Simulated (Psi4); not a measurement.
**GaBH3ClO (SMILES O[B](Cl)[GaH2]): CAM-B3LYP/6-31G(d) (spherical functions)**

Aim: the energy change on altering one bond length of GaBH3ClO at CAM-B3LYP/6-31G* (spherical functions), from 2 runs. 

The results are computed with Psi4 1.11.

1 further run of the same task is left out (set aside as unsound or not needed).

## Step 1: The molecule

GaBH3ClO: 7 atoms, total charge 0, spin state singlet. As SMILES, `O[B](Cl)[GaH2]`. The coordinates come from a PBE0-D4/def2-TZVP relaxation. This is one conformer, not always the lowest.

Bond lengths: O1–B2 1.344 Å, B2–Cl3 1.789 Å, B2–Ga4 2.095 Å, O1–H5 0.965 Å, Ga4–H6 1.572 Å, Ga4–H7 1.572 Å. Angles: O1–B2–Cl3 118.4°, O1–B2–Ga4 123.4°, Cl3–B2–Ga4 118.3°, B2–O1–H5 114.1°, B2–Ga4–H6 121.3°, B2–Ga4–H7 121.3°, H6–Ga4–H7 117.4°.

## Step 2: The energy at CAM-B3LYP/6-31G(d) (spherical functions)

Input file input.dat:

```
memory 2200 MB

molecule system {
  0 1
  O     -0.845500    -1.229100     0.927100
  B     -0.031900    -0.664900     0.017900
  Cl     0.899000    -1.736200    -1.070500
  Ga     0.202400     1.406200    -0.190800
  H     -0.850900    -2.194300     0.905900
  H     -0.691300     2.232500    -1.186100
  H      1.318000     2.185900     0.596500
  symmetry c1
  no_reorient
  no_com
}

set basis 6-31G*
set puream true
set e_convergence 1e-09
set d_convergence 1e-08
set scf_type pk
set dft_radial_points 99
set dft_spherical_points 590

E, wfn = energy("cam-b3lyp", return_wfn=True)
oeprop(wfn, "MAYER_INDICES", "MULLIKEN_CHARGES", "WIBERG_LOWDIN_INDICES")
print_variables()
```

Started as:

```
$ psi4 -n 1 input.dat output.dat
```

output.dat:

```text
[...]
  Running in c1 symmetry.
[...]
  Nuclear repulsion =  275.852652829301860
[...]
  Multiplicity = 1
[...]
  Nalpha       = 32
  Nbeta        = 32
[...]
    Number of basis functions: 84
[...]
   @RKS iter   1: -2484.77359601615035   -1.91069e+00   3.53765e-02 ADIIS/DIIS
[...]
   @RKS iter  14: -2486.77738171253168   -4.54747e-12   4.20924e-09 DIIS
[...]
    Orbital Energies [Eh]
    ---------------------
    Doubly Occupied:
       1A   -372.626548     2A   -101.595812     3A    -46.016954
       4A    -40.776001     5A    -40.772005     6A    -40.771751
       7A    -19.262655     8A     -9.530625     9A     -7.291669
      10A     -7.286797    11A     -7.285801    12A     -6.896942
      13A     -5.594076    14A     -3.884616    15A     -3.873335
      16A     -3.872231    17A     -1.138726    18A     -0.917757
      19A     -0.915445    20A     -0.910614    21A     -0.909295
      22A     -0.905488    23A     -0.903614    24A     -0.662442
      25A     -0.545650    26A     -0.527215    27A     -0.469227
      28A     -0.464594    29A     -0.395309    30A     -0.395261
      31A     -0.360807    32A     -0.326742
[...]
  @RKS Final Energy: -2486.77738171253168
   => Energetics <=
    Nuclear Repulsion Energy =            275.8526528293018600
    One-Electron Energy =               -4006.7797875301098429
    Two-Electron Energy =                1334.4437401470927398
    DFT Exchange-Correlation Energy =     -90.2939871588165630
    Empirical Dispersion Energy =           0.0000000000000000
    VV10 Nonlocal Energy =                  0.0000000000000000
    Total Energy =                      -2486.7773817125316782
[...]
 Multipole Moments:
 ------------------------------------------------------------------------------------
     Multipole            Electronic (a.u.)      Nuclear  (a.u.)        Total (a.u.)
 ------------------------------------------------------------------------------------
 L = 1.  Multiply by 2.5417464519 to convert [e a0] to [Debye]
 Dipole X            :        -27.5144353           27.2303866           -0.2840487
 Dipole Y            :         -6.4217753            5.9405430           -0.4812323
 Dipole Z            :         31.0943134          -30.7849614            0.3093520
 Magnitude           :                                                    0.6387228
[...]
  Mulliken Charges: (a.u.)
   Center  Symbol    Alpha    Beta     Spin     Total
       1     O     4.25970  4.25970  0.00000 -0.51940
       2     B     2.29263  2.29263  0.00000  0.41474
       3    CL     8.59320  8.59320  0.00000 -0.18640
       4    GA    15.61194 15.61194  0.00000 -0.22387
       5     H     0.28700  0.28700  0.00000  0.42600
       6     H     0.47776  0.47776  0.00000  0.04447
       7     H     0.47777  0.47777  0.00000  0.04445
   Total alpha = 32.00000, Total beta = 32.00000, Total charge =  0.00000
  Mayer Bond Indices:
[...]
```

Run time: 23 s. Hardware: 1 thread of Intel Xeon Platinum 8259CL at 2.50GHz (Skylake/Cascade Lake), shared host; peak memory 1.1 GiB.

## Step 3: The distorted shape at the same level

Input file input.json:

```json
{
 "schema_name": "qcschema_input",
 "schema_version": 1,
 "molecule": {
  "schema_name": "qcschema_molecule",
  "schema_version": 2,
  "symbols": ["O", "B", "Cl", "Ga", "H", "H", "H"],
  "geometry": [-2.12550536, -1.71532519, 2.36899657, -0.58802419, -0.64914171, 0.65085758, 1.69886379, -3.2809425, -2.02295182, -0.14526136, 3.26467007, 0.25647174, -2.13570988, -3.53928885, 2.32893438, -1.8341096, 4.82615076, -1.62437267, 1.96291711, 4.73808953, 1.74425312],
  "molecular_charge": 0,
  "molecular_multiplicity": 1,
  "fix_symmetry": "c1"
 },
 "driver": "energy",
 "model": {
  "method": "cam-b3lyp",
  "basis": "6-31G*"
 },
 "keywords": {
  "reference": "rks",
  "puream": true,
  "e_convergence": 1e-09,
  "d_convergence": 1e-08,
  "scf_type": "pk",
  "dft_radial_points": 99,
  "dft_spherical_points": 590,
  "scf_properties": ["QUADRUPOLE", "WIBERG_LOWDIN_INDICES", "DIPOLE"]
 }
}
```

Started as:

```
$ psi4 --qcschema input.json -n 1 --memory 2200MB
```

stdout:

```text
[...]
  Running in c1 symmetry.
[...]
  Nuclear repulsion =  255.052151767851768
[...]
  Multiplicity = 1
[...]
  Nalpha       = 32
  Nbeta        = 32
[...]
    Number of basis functions: 84
[...]
   @RKS iter   1: -2484.73772045675742   -2.23965e+00   3.53019e-02 ADIIS/DIIS
[...]
   @RKS iter  14: -2486.73208143246529   -5.00222e-12   4.23529e-09 DIIS
[...]
    Orbital Energies [Eh]
    ---------------------
    Doubly Occupied:
       1A   -372.652296     2A   -101.556175     3A    -46.042324
       4A    -40.801351     5A    -40.797347     6A    -40.797296
       7A    -19.303352     8A     -9.485402     9A     -7.247523
      10A     -7.241361    11A     -7.241207    12A     -6.947920
      13A     -5.619652    14A     -3.909948    15A     -3.898524
      16A     -3.898498    17A     -1.172624    18A     -0.940913
      19A     -0.935911    20A     -0.935545    21A     -0.931088
      22A     -0.929970    23A     -0.834023    24A     -0.696847
      25A     -0.549693    26A     -0.540404    27A     -0.492325
      28A     -0.430548    29A     -0.380148    30A     -0.352821
      31A     -0.344357    32A     -0.337537
[...]
  @RKS Final Energy: -2486.73208143246529
   => Energetics <=
    Nuclear Repulsion Energy =            255.0521517678517682
    One-Electron Energy =               -3964.8293247661858913
    Two-Electron Energy =                1313.2480268930305556
    DFT Exchange-Correlation Energy =     -90.2029353271616969
    Empirical Dispersion Energy =           0.0000000000000000
    VV10 Nonlocal Energy =                  0.0000000000000000
    Total Energy =                      -2486.7320814324657476
[...]
 Multipole Moments:
 ------------------------------------------------------------------------------------
     Multipole            Electronic (a.u.)      Nuclear  (a.u.)        Total (a.u.)
 ------------------------------------------------------------------------------------
 L = 1.  Multiply by 2.5417464519 to convert [e a0] to [Debye]
 Dipole X            :         -0.0236545           -0.8716271           -0.8952817
 Dipole Y            :          4.9619382           -4.5952227            0.3667155
 Dipole Z            :          0.1662190            0.8618218            1.0280408
 Magnitude           :                                                    1.4116931
 L = 2.  Multiply by 1.3450342976 to convert [e a0^2] to [Debye ang]
 Quadrupole XX       :       -131.2989257           99.2876517          -32.0112739
 Quadrupole XY       :         75.5129759          -71.6182147            3.8947612
[...]
```

The result, in JSON:

```text
{
 "driver": "energy",
 "model": {
  "method": "cam-b3lyp",
  "basis": "6-31G*"
 },
 "success": true,
 "return_result": -2486.7320814324653,
 "properties": {
  "calcinfo_nbasis": 84,
  "calcinfo_nmo": 84,
  "calcinfo_nalpha": 32,
  "calcinfo_nbeta": 32,
  "calcinfo_natom": 7,
  "nuclear_repulsion_energy": 255.05215176785177,
  "return_energy": -2486.7320814324653,
  "scf_one_electron_energy": -3964.829324766186,
  "scf_two_electron_energy": 1313.2480268930306,
  "scf_xc_energy": -90.2029353271617,
  "scf_dipole_moment": [-0.8952816703422317, 0.3667155154503172, 1.0280407891924677],
  "scf_total_energy": -2486.7320814324653,
  "scf_iterations": 14
 }
}
```

Run time: 24 s. Hardware: 1 thread of Intel Xeon Platinum 8259CL at 2.50GHz (Skylake/Cascade Lake), shared host; peak memory 1 GiB.

## Step 4: Summary of results

Level: CAM-B3LYP/6-31G* (spherical functions).

| quantity | value |
| --- | --- |
| first shape: total energy | -2486.77738 Eh |
| first shape: dipole moment | 1.62 D |
| first shape: HOMO energy | -8.89 eV |
| first shape: LUMO energy | -0.79 eV |
| first shape: HOMO–LUMO gap | 8.10 eV |
| distorted shape: total energy | -2486.73208 Eh |
| distorted shape: dipole moment | 3.59 D |
| distorted shape: HOMO energy | -9.18 eV |
| distorted shape: LUMO energy | -1.44 eV |
| distorted shape: HOMO–LUMO gap | 7.75 eV |
| energy change with the B2–Cl3 bond stretched from 1.789 to 2.325 Å | 1.233 eV |

With the B2–Cl3 bond stretched from 1.789 to 2.325 Å the energy rises by 1.23 eV (119 kJ/mol). The first shape isn't relaxed at this level, so the change isn't measured from a minimum. Mulliken charges (first shape) run from -0.52 on O1 to +0.43 on H5; they depend strongly on the basis.
